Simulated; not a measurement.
# P: one candidate structure, part 3 of 3

Where does P go from the start given, random cell without symmetry?

DFT PBE, scalar-relativistic, plane waves, PAW. Earlier steps stand in the parts before.

**4. Full relaxation**

The input, input.yaml:

```yaml
crystal:
  lattice:
    - [2.4708668209, -4.7639586364, 0.0]
    - [2.4708668209, 4.7639586364, 0.0]
    - [-1.5226778985, 0.0, 4.3186760301]
  atoms:
    - { symbol: P, position: [0.8828942266, 0.6902311714, 0.8090614857] }
    - { symbol: P, position: [0.3097688286, 0.1171057734, 0.1909385143] }
    - { symbol: P, position: [0.1124498227, 0.308210589, 0.471792993] }
    - { symbol: P, position: [0.691789411, 0.8875501773, 0.528207007] }
    - { symbol: P, position: [0.4679656231, 0.5320343769, 0.0] }
basis:
  ecutwfc: 420
kpoints:
  mp_grid: { grid: [10, 10, 10] }
hamiltonian:
  xc: pbe
scf:
  occupations: { method: gaussian, width: 0.1 }
output:
  forces: true
  stress: true
  eigenvalues: true
relax:
  adjacent_minimum: "off"
  f_tol: 0.01
  max_steps: 80
  cell: { stress_tol: 0.05 }
```

Log:

```text
Warning: RAYON_NUM_THREADS=1 ignored (pool sized by the plan → 1); use --threads N
Engine: dft, x86_64-unknown-linux-gnu
Pseudopotentials: kind: paw
Pseudopotential: P, paw, valence charge 5, recommended cutoff 420 eV (normal), P.paw
Functional definition: PBE
  parameter kappa = 0.804
  parameter beta = 0.06672455060314922
  exchange = pbe_x(kappa = kappa, mu = beta*pi^2/3)
  correlation = pbe_c(beta = beta)
Crystal: 5 atoms, lattice volume = 101.671 Å³
Basis set: ecut = 420 eV, 1979 PW (Γ), exchange–correlation on 72×72×64 points (8 copies of the dense FFT grid, shifted against one another)
Bands: 18, of which v1, the nominal top of the filled ones, is band 13 counted from 1 (12 counted from 0)
Symmetry: 2 space group operations
Space group: C2 (ITA 5), of the structure as read, at distance tolerance 4.7e-5 Å
k-points: 282 of 1000 (time reversal used)
Non-local potential: P, projectors of the file, l = 0: 2, l = 1: 2, l = 2: 2
PAW form: soft (Blöchl's): semilocal exchange-correlation on the pseudo side does not see the compensation charge
PAW one-centre angular grid: P, 110 points (default); XC on 64 Gauss nodes
Initial density: superposition of atomic densities (neutral atoms: chi_scale 0, normalization atom), corrected by the library's trained network
Initial wavefunctions: pseudopotential atomic-orbital guess
Functional: x = pbe(κ = 0.804, μ = 0.2195149727645171), c = pbe(β = 0.06672455060314922)
SCF iter   1: F=—  HF=-3777.444123 eV  |F-HF|=—  |Δ(HF+E_count)|=         —  Δρ=3.27e-3  dr2=1.06e-2  ethr=1.77e-3  ⟨swp⟩=8.5  Hψ=36661  notcnv=0
preconditioner: auto → Kerker (q_TF=auto, 2.159 Å⁻¹)  [metal: Δε(μ)=0.014 eV  Ē_g=8.800 eV  σ=0.100 eV  W_gap=0.08  n_scr=16 (ndim 8)  ℏωp=18.4 eV  f_vac=0.000  D(μ)=1.22/eV (n_scr^D=4)]
SCF iter   2: F=—  HF=-3777.443299 eV  |F-HF|=—  |Δ(HF+E_count)|=   8.24e-4  Δρ=1.85e-3  dr2=3.72e-3  ethr=4.25e-5  ⟨swp⟩=2.2  Hψ=9512  notcnv=0
SCF iter   3: F=—  HF=-3777.442938 eV  |F-HF|=—  |Δ(HF+E_count)|=   3.60e-4  Δρ=3.26e-4  dr2=1.62e-4  ethr=1.49e-5  ⟨swp⟩=2.5  Hψ=7977  notcnv=0
SCF iter   4: F=—  HF=-3777.442939 eV  |F-HF|=—  |Δ(HF+E_count)|=   8.44e-7  Δρ=1.56e-4  dr2=3.90e-5  ethr=6.47e-7  ⟨swp⟩=2.8  Hψ=7647  notcnv=0
SCF iter   5: F=—  HF=-3777.442949 eV  |F-HF|=—  |Δ(HF+E_count)|=   1.04e-5  Δρ=4.31e-5  dr2=3.73e-6  ethr=1.56e-7  ⟨swp⟩=2.6  Hψ=8353  notcnv=0
SCF iter   6: F=—  HF=-3777.442952 eV  |F-HF|=—  |Δ(HF+E_count)|=   2.31e-6  Δρ=1.79e-5  dr2=5.63e-7  ethr=1.49e-8  ⟨swp⟩=2.3  Hψ=7365  notcnv=0
SCF iter   7: F=-3777.442952 eV  HF=-3777.442952 eV  |F-HF|=1.50e-8  |Δ(HF+E_count)|=   3.08e-7  Δρ=3.53e-6  dr2=2.17e-8  ethr=4.00e-10  ⟨swp⟩=11.6  Hψ=30183  notcnv=0
SCF 1 converged in 7 iterations: F = -3777.442952 eV  dr2 = 2.17e-8
relax step   1: F+E_penalty+E_count = -3777.44295198 eV  Δ(F+E_penalty+E_count) = +0.000e0 eV  max|allowed force component| = 6.645e-2 eV/Å  Δτ_max = 0.0000 Å  P = +0.180 GPa  Ω = 101.671 Å³  (7 SCF iters, dr2 threshold 1.00e-7 eV, accepted)
Crystal: 5 atoms, lattice volume = 101.699 Å³
Basis set: ecut = 420 eV, 1971 PW (Γ), exchange–correlation on 72×72×64 points (8 copies of the dense FFT grid, shifted against one another)
Initial density: handed on by an earlier stage of this run
Initial wavefunctions: those handed on with the density
iter 1 solved again at ethr=1.27e-6 eV; its pass at ethr=3.10e-3 eV (dr2=3.18e-4 eV) is discarded
SCF iter   1: F=—  HF=-3777.444671 eV  |F-HF|=—  |Δ(HF+E_count)|=         —  Δρ=6.27e-4  dr2=3.72e-4  ethr=1.27e-6  ⟨swp⟩=3.3  Hψ=38360  notcnv=0
preconditioner: auto → Kerker (q_TF=auto, 2.159 Å⁻¹)  [metal: Δε(μ)=0.012 eV  Ē_g=8.796 eV  σ=0.100 eV  W_gap=0.07  n_scr=16 (ndim 8)  ℏωp=18.4 eV  f_vac=0.000  D(μ)=1.23/eV (n_scr^D=4)]
SCF iter   2: F=—  HF=-3777.444621 eV  |F-HF|=—  |Δ(HF+E_count)|=   4.94e-5  Δρ=3.62e-4  dr2=1.25e-4  ethr=1.27e-6  ⟨swp⟩=1.0  Hψ=5076  notcnv=0
SCF iter   3: F=—  HF=-3777.444603 eV  |F-HF|=—  |Δ(HF+E_count)|=   1.86e-5  Δρ=4.86e-5  dr2=2.99e-6  ethr=5.00e-7  ⟨swp⟩=2.7  Hψ=8288  notcnv=0
SCF iter   4: F=-3777.444603 eV  HF=-3777.444603 eV  |F-HF|=1.74e-8  |Δ(HF+E_count)|=   6.06e-7  Δρ=1.47e-5  dr2=4.77e-7  ethr=2.00e-9  ⟨swp⟩=9.5  Hψ=30141  notcnv=0
SCF 2 converged in 4 iterations: F = -3777.444603 eV  dr2 = 4.77e-7
relax step   2: F+E_penalty+E_count = -3777.44460347 eV  Δ(F+E_penalty+E_count) = -1.651e-3 eV  max|allowed force component| = 2.793e-2 eV/Å  Δτ_max = 0.0075 Å  P = +0.063 GPa  Ω = 101.699 Å³  energy of the carried Pulay correction = -3.471e-6 eV  (4 SCF iters, dr2 threshold 5.00e-7 eV, accepted)
Crystal: 5 atoms, lattice volume = 101.751 Å³
iter 1 solved again at ethr=9.28e-8 eV; its pass at ethr=3.10e-3 eV (dr2=2.32e-5 eV) is discarded
SCF iter   1: F=—  HF=-3777.444835 eV  |F-HF|=—  |Δ(HF+E_count)|=         —  Δρ=1.46e-4  dr2=2.50e-5  ethr=9.28e-8  ⟨swp⟩=3.1  Hψ=37545  notcnv=0
preconditioner: auto → Kerker (q_TF=auto, 2.159 Å⁻¹)  [metal: Δε(μ)=0.014 eV  Ē_g=8.794 eV  σ=0.100 eV  W_gap=0.08  n_scr=16 (ndim 8)  ℏωp=18.4 eV  f_vac=0.000  D(μ)=1.23/eV (n_scr^D=4)]
SCF iter   2: F=—  HF=-3777.444835 eV  |F-HF|=—  |Δ(HF+E_count)|=   5.03e-8  Δρ=8.35e-5  dr2=7.79e-6  ethr=9.28e-8  ⟨swp⟩=1.0  Hψ=5076  notcnv=0
SCF iter   3: F=—  HF=-3777.444834 eV  |F-HF|=—  |Δ(HF+E_count)|=   8.42e-7  Δρ=1.25e-5  dr2=1.64e-7  ethr=3.12e-8  ⟨swp⟩=2.1  Hψ=7627  notcnv=0
SCF iter   4: F=-3777.444834 eV  HF=-3777.444834 eV  |F-HF|=2.27e-9  |Δ(HF+E_count)|=   3.26e-8  Δρ=3.64e-6  dr2=2.57e-8  ethr=2.33e-10  ⟨swp⟩=8.4  Hψ=27204  notcnv=0
SCF 3 converged in 4 iterations: F = -3777.444834 eV  dr2 = 2.57e-8
relax step   3: F+E_penalty+E_count = -3777.44483415 eV  Δ(F+E_penalty+E_count) = -2.307e-4 eV  max|allowed force component| = 1.391e-2 eV/Å  Δτ_max = 0.0015 Å  P = +0.022 GPa  Ω = 101.751 Å³  energy of the carried Pulay correction = -9.835e-6 eV  (4 SCF iters, dr2 threshold 5.82e-8 eV, accepted)
Crystal: 5 atoms, lattice volume = 101.645 Å³
Basis set: ecut = 420 eV, 1967 PW (Γ), exchange–correlation on 72×72×64 points (8 copies of the dense FFT grid, shifted against one another)
iter 1 solved again at ethr=5.05e-8 eV; its pass at ethr=3.10e-3 eV (dr2=1.26e-5 eV) is discarded
SCF iter   1: F=—  HF=-3777.444839 eV  |F-HF|=—  |Δ(HF+E_count)|=         —  Δρ=1.35e-4  dr2=1.30e-5  ethr=5.05e-8  ⟨swp⟩=3.2  Hψ=37624  notcnv=0
preconditioner: auto → Kerker (q_TF=auto, 2.160 Å⁻¹)  [metal: Δε(μ)=0.017 eV  Ē_g=8.796 eV  σ=0.100 eV  W_gap=0.10  n_scr=16 (ndim 8)  ℏωp=18.4 eV  f_vac=0.000  D(μ)=1.23/eV (n_scr^D=4)]
SCF iter   2: F=—  HF=-3777.444843 eV  |F-HF|=—  |Δ(HF+E_count)|=   3.80e-6  Δρ=7.81e-5  dr2=4.45e-6  ethr=5.05e-8  ⟨swp⟩=1.0  Hψ=5076  notcnv=0
SCF iter   3: F=—  HF=-3777.444841 eV  |F-HF|=—  |Δ(HF+E_count)|=   1.42e-6  Δρ=8.17e-6  dr2=7.23e-8  ethr=1.78e-8  ⟨swp⟩=2.4  Hψ=8281  notcnv=0
SCF iter   4: F=-3777.444841 eV  HF=-3777.444841 eV  |F-HF|=1.96e-9  |Δ(HF+E_count)|=   2.80e-8  Δρ=2.20e-6  dr2=1.09e-8  ethr=4.83e-11  ⟨swp⟩=8.1  Hψ=27932  notcnv=0
SCF 4 converged in 4 iterations: F = -3777.444841 eV  dr2 = 1.09e-8
relax step   4: F+E_penalty+E_count = -3777.44484128 eV  Δ(F+E_penalty+E_count) = -7.128e-6 eV  max|allowed force component| = 8.278e-3 eV/Å  Δτ_max = 0.0015 Å  P = +0.045 GPa  Ω = 101.645 Å³  energy of the carried Pulay correction = +3.248e-6 eV  (4 SCF iters, dr2 threshold 1.21e-8 eV, rejected (line search))
Crystal: 5 atoms, lattice volume = 101.770 Å³
iter 1 solved again at ethr=3.43e-8 eV; its pass at ethr=3.10e-3 eV (dr2=8.57e-6 eV) is discarded
SCF iter   1: F=—  HF=-3777.444856 eV  |F-HF|=—  |Δ(HF+E_count)|=         —  Δρ=1.06e-4  dr2=8.23e-6  ethr=3.43e-8  ⟨swp⟩=3.3  Hψ=37794  notcnv=0
preconditioner: auto → Kerker (q_TF=auto, 2.159 Å⁻¹)  [metal: Δε(μ)=0.016 eV  Ē_g=8.793 eV  σ=0.100 eV  W_gap=0.09  n_scr=16 (ndim 8)  ℏωp=18.4 eV  f_vac=0.000  D(μ)=1.23/eV (n_scr^D=4)]
SCF iter   2: F=—  HF=-3777.444860 eV  |F-HF|=—  |Δ(HF+E_count)|=   4.34e-6  Δρ=6.10e-5  dr2=2.61e-6  ethr=3.29e-8  ⟨swp⟩=1.0  Hψ=5076  notcnv=0
SCF iter   3: F=—  HF=-3777.444860 eV  |F-HF|=—  |Δ(HF+E_count)|=   7.50e-8  Δρ=6.58e-6  dr2=5.20e-8  ethr=1.04e-8  ⟨swp⟩=2.2  Hψ=7990  notcnv=0
SCF iter   4: F=—  HF=-3777.444860 eV  |F-HF|=—  |Δ(HF+E_count)|=   2.03e-8  Δρ=1.77e-6  dr2=5.69e-9  ethr=2.08e-10  ⟨swp⟩=2.9  Hψ=10340  notcnv=0
SCF iter   5: F=—  HF=-3777.444860 eV  |F-HF|=—  |Δ(HF+E_count)|=   3.50e-9  Δρ=6.52e-7  dr2=8.57e-10  ethr=2.28e-11  ⟨swp⟩=2.5  Hψ=8067  notcnv=0
SCF iter   6: F=—  HF=-3777.444860 eV  |F-HF|=—  |Δ(HF+E_count)|=  7.04e-10  Δρ=1.72e-7  dr2=6.96e-11  ethr=3.43e-12  ⟨swp⟩=2.4  Hψ=8519  notcnv=0
SCF iter   7: F=-3777.444860 eV  HF=-3777.444860 eV  |F-HF|=4.09e-12  |Δ(HF+E_count)|=  4.32e-11  Δρ=6.74e-8  dr2=8.69e-12  ethr=1.00e-12  ⟨swp⟩=6.6  Hψ=24533  notcnv=0
SCF 5 converged in 7 iterations: F = -3777.444860 eV  dr2 = 8.69e-12
relax step   5: F+E_penalty+E_count = -3777.44486037 eV  Δ(F+E_penalty+E_count) = -2.623e-5 eV  max|allowed force component| = 1.302e-3 eV/Å  Δτ_max = 0.0010 Å  P = +0.001 GPa  Ω = 101.770 Å³  energy of the carried Pulay correction = -1.214e-5 eV  (7 SCF iters, accepted)
Initial wavefunctions: pseudopotential atomic-orbital guess (no wavefunctions were taken with the density)
iter 1 solved again at ethr=1.48e-6 eV; its pass at ethr=3.10e-3 eV (dr2=3.71e-4 eV) is discarded
SCF iter   1: F=—  HF=-3777.444873 eV  |F-HF|=—  |Δ(HF+E_count)|=         —  Δρ=4.74e-6  dr2=3.18e-9  ethr=1.48e-6  ⟨swp⟩=3.5  Hψ=51024  notcnv=0
eigensolver tolerance schedule: the retry pair's looser diagonalisation over-reported the residual by 116662.06 of it (diagonalisation noise at an unbounded share of the residual, at the tolerance the schedule requests for it); recorded, not acted on — ethr = c·dr2/N_el stays at c = 1.0e-1
SCF iter   2: F=—  HF=-3777.444878 eV  |F-HF|=—  |Δ(HF+E_count)|=   4.92e-6  Δρ=2.46e-6  dr2=7.61e-10  ethr=1.27e-11  ⟨swp⟩=4.8  Hψ=15850  notcnv=0
SCF iter   3: F=—  HF=-3777.444878 eV  |F-HF|=—  |Δ(HF+E_count)|=   1.41e-8  Δρ=1.25e-6  dr2=2.04e-10  ethr=3.04e-12  ⟨swp⟩=2.4  Hψ=8678  notcnv=0
SCF iter   4: F=-3777.444878 eV  HF=-3777.444878 eV  |F-HF|=1.36e-12  |Δ(HF+E_count)|=   4.39e-9  Δρ=4.27e-8  dr2=1.46e-12  ethr=1.00e-12  ⟨swp⟩=7.0  Hψ=29691  notcnv=0
SCF 6 converged in 4 iterations: F = -3777.444878 eV  dr2 = 1.46e-12
relax step   6: F+E_penalty+E_count = -3777.44487833 eV  Δ(F+E_penalty+E_count) = -1.796e-5 eV  max|allowed force component| = 1.297e-3 eV/Å  Δτ_max = 0.0000 Å  P = +0.001 GPa  Ω = 101.770 Å³  stress off target by 6.03e-3 GPa  SCF on the basis re-selected at this cell (its energy is not comparable with the rows above)  (4 SCF iters)
basis re-selected at this cell: Δ(F+E_penalty+E_count) = -1.796e-5 eV, ΔP = +0.000 GPa vs the last step (what re-selecting the basis moved, of the pressure what is left beyond the Pulay correction that the steps carried, after the strain that the cell walked since its last selection, with what the two solves' SCF thresholds leave and, on support functions, any second-order correction that the steps lacked; it is no measure of the basis error at this ecutwfc). This SCF's stress stands 6.03e-3 GPa from its target on what of the cell is left free (relax.cell.stress_tol is 5.00e-2 GPa) and its largest allowed force component is 1.30e-3 eV/Å (relax.f_tol is 1.00e-2 eV/Å): within both
SCF converged after 4 iterations
Free energy (F): -3777.444878 eV
Harris-Foulkes:  -3777.444878 eV  (|F-HF|=1.36e-12)
Internal energy: -3777.438729 eV  (E = F + TS)
E sigma→0 (E₀):  -3777.441804 eV
Entropy (-TS):   -0.006149 eV (-1.230 meV/atom)
Fermi energy:    6.505175 eV
--- Per-component energies (eV) ---
  E_band       = 4.947352
  E_kinetic    = 347.675719
  E_local      = -404.573220  (includes V_loc(G=0)·N_el)
  E_nonlocal   = 169.103345
  E_hartree    = 115.637309
  E_xc         = -305.256618
  E_vxc        = -301.012315  (∫ρ·V_xc dr)
  E_paw        = -2846.474782  (= ΣΔE_a)
  E_vpaw       = -37.520822  (= ΣTr[D̂ρ^β])
  E_aug_tail   = 0.000016  (compensation charges beyond the density's cutoff)
  E_ewald      = -853.550500
  E_smearing   = -0.006149  (= −TS)
  E_closure    = 0.000000  (closes the sum)
  Σ components = -3777.444878   (vs F -3777.444878, Δ=0.00e0)
--- Forces (eV/Å), atoms counted from 1 ---
  atom   1  P     -0.00061993     0.00125900    -0.00021830
  atom   2  P      0.00061993     0.00125900     0.00021830
  atom   3  P      0.00129747    -0.00069974    -0.00023210
  atom   4  P     -0.00129747    -0.00069974     0.00023210
  atom   5  P      0.00000000    -0.00111839     0.00000000
  max |Σ_I F_I| component: 1.40e-7 eV/Å
--- Stress (GPa, compression-positive) ---
        0.005830       0.000000       0.001540
        0.000000       0.003472       0.000000
        0.001541       0.000000      -0.005620
  P = ⅓ Tr σ = 0.0012 GPa (0.012 kbar)
--- Band table (eV; the first three rows and the last of 282) ---
  k-point 0: bands = ["-8.7426", "-4.2820", "-3.7860", "-2.8797", "-1.1016", "0.5651", "1.3998", "1.6368", "2.1494", "2.6871", "4.1262", "5.8812", "6.0958", "7.8320", "8.8714", "9.0592", "9.5570", "10.4859"]
  k-point 1: bands = ["-8.6769", "-4.5871", "-3.6127", "-2.9829", "-1.1181", "0.8399", "1.3036", "1.6248", "2.2776", "2.7842", "4.0700", "5.6977", "6.2111", "7.8535", "8.4698", "9.0481", "9.7959", "10.7000"]
  k-point 2: bands = ["-8.4807", "-5.1608", "-3.5362", "-3.0601", "-1.0833", "1.1889", "1.2556", "1.6609", "2.6684", "2.9314", "3.8731", "5.5852", "6.2784", "7.6483", "7.9631", "9.1708", "10.2146", "11.0974"]
  k-point 281: bands = ["-7.0823", "-6.8771", "-4.1813", "-3.4352", "-1.0066", "0.2440", "1.6220", "1.6662", "3.8411", "4.5982", "5.3863", "5.7076", "7.0086", "8.3548", "8.7522", "9.5760", "9.5875", "9.8511"]
--- Relaxed structure (5 steps of the walk, 4 accepted, 1 SCFs on fresh bases) ---
  F+E_penalty+E_count = -3777.44487833 eV   max|allowed force component| = 1.297e-3 eV/Å   (the final SCF, on the basis selected at the relaxed cell)
  cell:  # Å, volume = 101.7701 Å³
    - [2.4717099315234043, -4.7779794574123295, -0.007938058189724076]
    - [2.4717099315234043, 4.7779794574123295, -0.00793805818972408]
    - [-1.5370719108526345, -1.1143311838669215e-18, 4.31365752859557]
  atoms:
    - { symbol: P, position: [0.8813187729809635, 0.6885741261240443, 0.8084692669631119] }
    - { symbol: P, position: [0.31142587387595566, 0.11868122701903668, 0.1915307330368879] }
    - { symbol: P, position: [0.11220358887989546, 0.30873090950871696, 0.47074057946335046] }
    - { symbol: P, position: [0.691269090491283, 0.8877964111201044, 0.5292594205366493] }
    - { symbol: P, position: [0.46865058577190244, 0.5313494142280973, 0.0] }
```

It took 3.8 min on 1 thread of an x86-64 CPU, shared host; peak memory 0.78 GiB.

The steps of the relaxation:

```csv
step,E - E(step 1) (eV/cell),largest force component (eV/Å),pressure (GPa),volume (Å³)
1,0.0000,0.0664,0.18,101.67
2,-0.0017,0.0279,0.06,101.70
3,-0.0019,0.0139,0.02,101.75
4,-0.0019,0.0083,0.04,101.64
5,-0.0019,0.0013,0.00,101.77
6,-0.0019,0.0013,0.00,101.77
```

Step 1 is the start. Step 6 repeats the geometry before it on a plane-wave basis chosen anew for that cell, so its energy need not be comparable with the rows above.

Lengths and angles in the start's conventional setting:

|  | before | after | change |
| --- | --- | --- | --- |
| a (Å) | 4.942 | 4.943 | 0.0 % |
| b (Å) | 9.528 | 9.556 | +0.3 % |
| c (Å) | 4.579 | 4.579 | 0.0 % |
| β (°) | 109.42 | 109.80 | +0.3 % |
| volume (Å³/atom) | 20.33 | 20.35 | +0.1 % |
| shortest distance (Å) | 2.178 | 2.186 | +0.4 % |
| space group (0.01 Å) | C2 | C2 | same |

The run keeps the 2 symmetry operations of the start, so it could not have lowered the symmetry.

**5. Results**

This closing draws on all 3 parts. Changes of volume or cell count from the first structure of part 1.

```
           quantity                                                                       value
cell (conventional)  a = 4.943 Å, b = 9.556 Å, c = 4.579 Å, α = 90.00°, β = 109.80°, γ = 90.00°
        space group                                                                  C2 (No. 5)
             volume                                                               20.35 Å³/atom
    gap on the mesh                                                                none (metal)
```

In words: The structure ended in another space group than at the start: P1 to C2.
